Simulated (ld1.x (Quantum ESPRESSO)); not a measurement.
# Pseudopotential generation for Tm: RRKJ, PBEsol

Task: generate the file, and judge it by its errors in other configurations, its logarithmic derivatives, its ghosts and its cutoff.

Program: ld1.x (Quantum ESPRESSO) 7.5. Reference atom: PBEsol, scalar-relativistic, spherical and spin-unpolarised. All values are calculated.

## 1. Settings

Typed settings, in words:

- element: thulium (Tm, Z = 69)
- type: norm-conserving RRKJ (Kleinman–Bylander form)
- frozen core: [Kr] 4d10
- valence charge: 23
- reference configuration: 4f13 5s2 5p6 5d0 6s2 6p0
- partial waves: 5p (bound): rc 1.90 bohr; 5d (bound, empty): rc 3.10 bohr; 4f (bound): rc 1.15 bohr; 5s (bound): rc 1.90 bohr
- occupied shells without a wave: 6s
- local potential: the s channel
- core correction: Bessel-smoothed model core inside 0.55 bohr

The outer shells as boxes (Hund's rule for the drawing; the calculation is spin-unpolarised):

```
[Kr] core
4d [↑↓][↑↓][↑↓][↑↓][↑↓]
4f [↑↓][↑↓][↑↓][↑↓][↑↓][↑↓][↑ ]
5s [↑↓]
5p [↑↓][↑↓][↑↓]
5d [  ][  ][  ][  ][  ]
6s [↑↓]
6p [  ][  ][  ]
```

## 2. Generating the potential

Tm.in reads:

```
 &input
   title='Tm', zed=69., rel=1, dft='PBESOL', iswitch=3,
   config='[Xe] 4f13 5d0 6s2 6p0',
   nld=4, rlderiv=3.35, eminld=-6.0, emaxld=5.0, deld=0.02
 /
 &inputp
   pseudotype=2, tm=.false., lloc=0,
   nlcc=.true., new_core_ps=.true., rcore=0.55,
   file_pseudopw='Tm.UPF', file_wfcaegen='ae.wfc', file_wfcncgen='nc.wfc', file_beta='beta', file_chi='chi'
 /
4
5P  2  1   6.00   0.00  1.90  1.90  0.0
5D  3  2   0.00   0.00  3.10  3.10  0.0
4F  4  3  13.00   0.00  1.15  1.15  0.0
5S  1  0   2.00   0.00  1.90  1.90  0.0
 &test
   configts(1)='4f13 5s2 5p6 5d0 6s2 6p0'
 /
```

On the command line:

```bash
$ ld1.x < Tm.in > Tm.out
```

Output in Tm.out (without the banner and most projector matrices):

```text
     Program LD1 v.7.5
     --------------------------- All-electron run ----------------------------

     Tm
     scalar relativistic calculation

     atomic number is 69.00
     dft =PBESOL   lsd =0 sic =0 latt =0  beta=0.20 tr2=1.0E-14
     Exchange-correlation= PBESOL
                           (   1   4  10   8   0   0   0)
     mesh =1269 r(mesh) = 101.07810 a.u. xmin = -7.00 dx = 0.01250
     1 Ry =  13.60569312 eV, c = 137.03599908

     n l     nl                  e(Ry)          e(Ha)          e(eV)
     1 0     1S 1( 2.00)     -4356.1639     -2178.0819    -59268.6290
     2 0     2S 1( 2.00)      -734.9716      -367.4858     -9999.7985
     2 1     2P 1( 6.00)      -648.9680      -324.4840     -8829.6601
     3 0     3S 1( 2.00)      -165.1639       -82.5819     -2247.1691
     3 1     3P 1( 6.00)      -139.1267       -69.5634     -1892.9157
     4 0     4S 1( 2.00)       -32.5141       -16.2571      -442.3770
     4 1     4P 1( 6.00)       -23.9586       -11.9793      -325.9733
     3 2     3D 1(10.00)      -106.9820       -53.4910     -1455.5644
     5 0     5S 1( 2.00)        -3.9264        -1.9632       -53.4213
     5 1     5P 1( 6.00)        -1.9798        -0.9899       -26.9362
     4 2     4D 1(10.00)       -12.6034        -6.3017      -171.4787
     4 3     4F 1(13.00)        -0.2306        -0.1153        -3.1375
     5 2     5D 1( 0.00)        -0.0590        -0.0295        -0.8029
     6 0     6S 1( 2.00)        -0.2860        -0.1430        -3.8919
     6 1     6P 1( 0.00)        -0.0808        -0.0404        -1.0987

     final scf error:  2.8E-15 reached in  34 iterations

     Etot =  -27126.386792 Ry,  -13563.193396 Ha, -369073.294224 eV

     Ekin =   29486.387552 Ry,   14743.193776 Ha,  401182.740335 eV
     Encl =  -66686.233853 Ry,  -33343.116926 Ha, -907312.433327 eV
     Eh   =   10635.161712 Ry,    5317.580856 Ha,  144698.746561 eV
     Exc  =    -561.702202 Ry,    -280.851101 Ha,   -7642.347793 eV

     normalization and overlap integrals

     s(1S/1S) =  1.000000  <r> =   0.0200  <r2> =    0.0005  r(max) =   0.0126
     s(2S/2S) =  1.000000  <r> =   0.0849  <r2> =    0.0085  r(max) =   0.0718
     s(2P/2P) =  1.000000  <r> =   0.0754  <r2> =    0.0069  r(max) =   0.0588
     s(3S/3S) =  1.000000  <r> =   0.2210  <r2> =    0.0558  r(max) =   0.2026
     s(3P/3P) =  1.000000  <r> =   0.2204  <r2> =    0.0563  r(max) =   0.2001
     s(4S/4S) =  1.000000  <r> =   0.4979  <r2> =    0.2800  r(max) =   0.4623
     s(4P/4P) =  1.000000  <r> =   0.5286  <r2> =    0.3180  r(max) =   0.4860
     s(3D/3D) =  1.000000  <r> =   0.1999  <r2> =    0.0469  r(max) =   0.1638
     s(5S/5S) =  1.000000  <r> =   1.2301  <r2> =    1.7066  r(max) =   1.0952
     s(5P/5P) =  1.000000  <r> =   1.4734  <r2> =    2.4817  r(max) =   1.2566
     s(4D/4D) =  1.000000  <r> =   0.5718  <r2> =    0.3798  r(max) =   0.4983
     s(4F/4F) =  1.000001  <r> =   0.8111  <r2> =    0.9287  r(max) =   0.4983
     s(5D/5D) =  1.000000  <r> =   3.7196  <r2> =   18.3534  r(max) =   2.0978
     s(6S/6S) =  1.000000  <r> =   3.9540  <r2> =   17.8552  r(max) =   3.3314
     s(6P/6P) =  1.000000  <r> =   5.8078  <r2> =   39.2421  r(max) =   4.6688

     ------------------------ End of All-electron run ------------------------

     --------------------- Generating NC pseudopotential ---------------------

      Generating local pot.: lloc=0, matching radius rcloc =   1.9000

      Computing core charge for nlcc:

       r > 0.55 : true rho core
      Core charge pseudized with two Bessel functions
      Integrated core pseudo-charge :  26.01

      Wfc   5P  rcut= 1.898  Estimated cut-off energy=       50.17 Ry
      This function has    0 nodes for 0 < r <    1.898

      Wfc   5D  rcut= 3.130  Estimated cut-off energy=       23.61 Ry
      This function has    0 nodes for 0 < r <    3.130

      Wfc   4F  rcut= 1.151  Estimated cut-off energy=      223.96 Ry
      This function has    0 nodes for 0 < r <    1.151

     ------------------- End of pseudopotential generation -------------------

     [... the all-electron block is printed once more ...]


     Computing logarithmic derivative in   3.35235
     Message from routine compute phi:
     negative determinant

      ld=  -0.179804 f2ae  0.085005 faenor  0.574382

       Warning: n=4, l=3 expected 0 nodes, found 1
       Setting wfc to zero for this iteration
       (This warning will only be printed once per wavefunction)

     Computing logarithmic derivative in   3.35235
     Computing the partial wave expansion
       no projector for channel:   0
     R is outside the sphere for l=    1 j= 0.00
     R is outside the sphere for l=    2 j= 0.00
     R is outside the sphere for l=    3 j= 0.00

     ---------------------- Testing the pseudopotential ----------------------

     Tm
     scalar relativistic calculation

     atomic number is 69.00   valence charge is 23.00
     dft =PBESOL   lsd =0 sic =0 latt =0  beta=0.20 tr2=1.0E-14
     mesh =1269 r(mesh) = 101.07810 xmin = -7.00 dx = 0.01250

     n l     nl             e AE (Ry)        e PS (Ry)    De AE-PS (Ry)
     4 3     4F   1(13.00)       -0.23060       -0.23060        0.00000
     1 0     5S   1( 2.00)       -3.92639       -3.92639       -0.00000
     2 1     5P   1( 6.00)       -1.97978       -1.97978        0.00000
     3 2     5D   1( 0.00)       -0.05901       -0.05901       -0.00000
     2 0     6S   1( 2.00)       -0.28605       -0.33827        0.05223  !
     3 1     6P   1( 0.00)       -0.08075       -0.08116        0.00041

     eps = 5.7E-15  iter = 35

     Etot =  -27126.386792 Ry,  -13563.193396 Ha, -369073.294224 eV
     Etotps =  -518.274701 Ry,    -259.137351 Ha,   -7051.486536 eV

     Ekin =     427.769374 Ry,     213.884687 Ha,    5820.098834 eV
     Encl =    -863.918840 Ry,    -431.959420 Ha,  -11754.214624 eV
     Ehrt =     409.329211 Ry,     204.664605 Ha,    5569.207628 eV
     Ecxc =    -149.051720 Ry,     -74.525860 Ha,   -2027.951968 eV
     (Ecc =     -92.796761 Ry,     -46.398381 Ha,   -1262.564256 eV)
     Epseu=    -342.402725 Ry,    -171.201363 Ha,   -4658.626405 eV

     ---------------------- End of pseudopotential test ----------------------
```

Run time: 6.5 s. Hardware: 1 thread of Neoverse-V2, shared host. This counts the later configuration tests of the new file too.

Partial waves on a coarse radial grid (AE all-electron, PS pseudo):

```tsv
r (bohr)	5s AE	5s PS
0.155	0.3759	0.1664
0.310	-0.3587	0.3319
0.465	-0.4669	0.4951
0.620	0.1250	0.6523
0.775	0.6772	0.7943
0.930	0.9783	0.9046
1.085	1.0634	0.9621
1.240	1.0146	0.9515
1.395	0.8992	0.8752
1.550	0.7608	0.7559
1.705	0.6239	0.6236
1.860	0.5004	0.5004
2.015	0.3950	0.3950
2.170	0.3080	0.3080
2.325	0.2380	0.2380
2.480	0.1826	0.1826
2.635	0.1394	0.1394
2.790	0.1059	0.1059
2.945	0.0802	0.0802
3.100	0.0606	0.0606
3.255	0.0457	0.0457
3.410	0.0344	0.0344
3.565	0.0258	0.0258
3.720	0.0194	0.0194
3.875	0.0145	0.0145
4.030	0.0108	0.0108
```

(Part 1 of 2 ends here.)
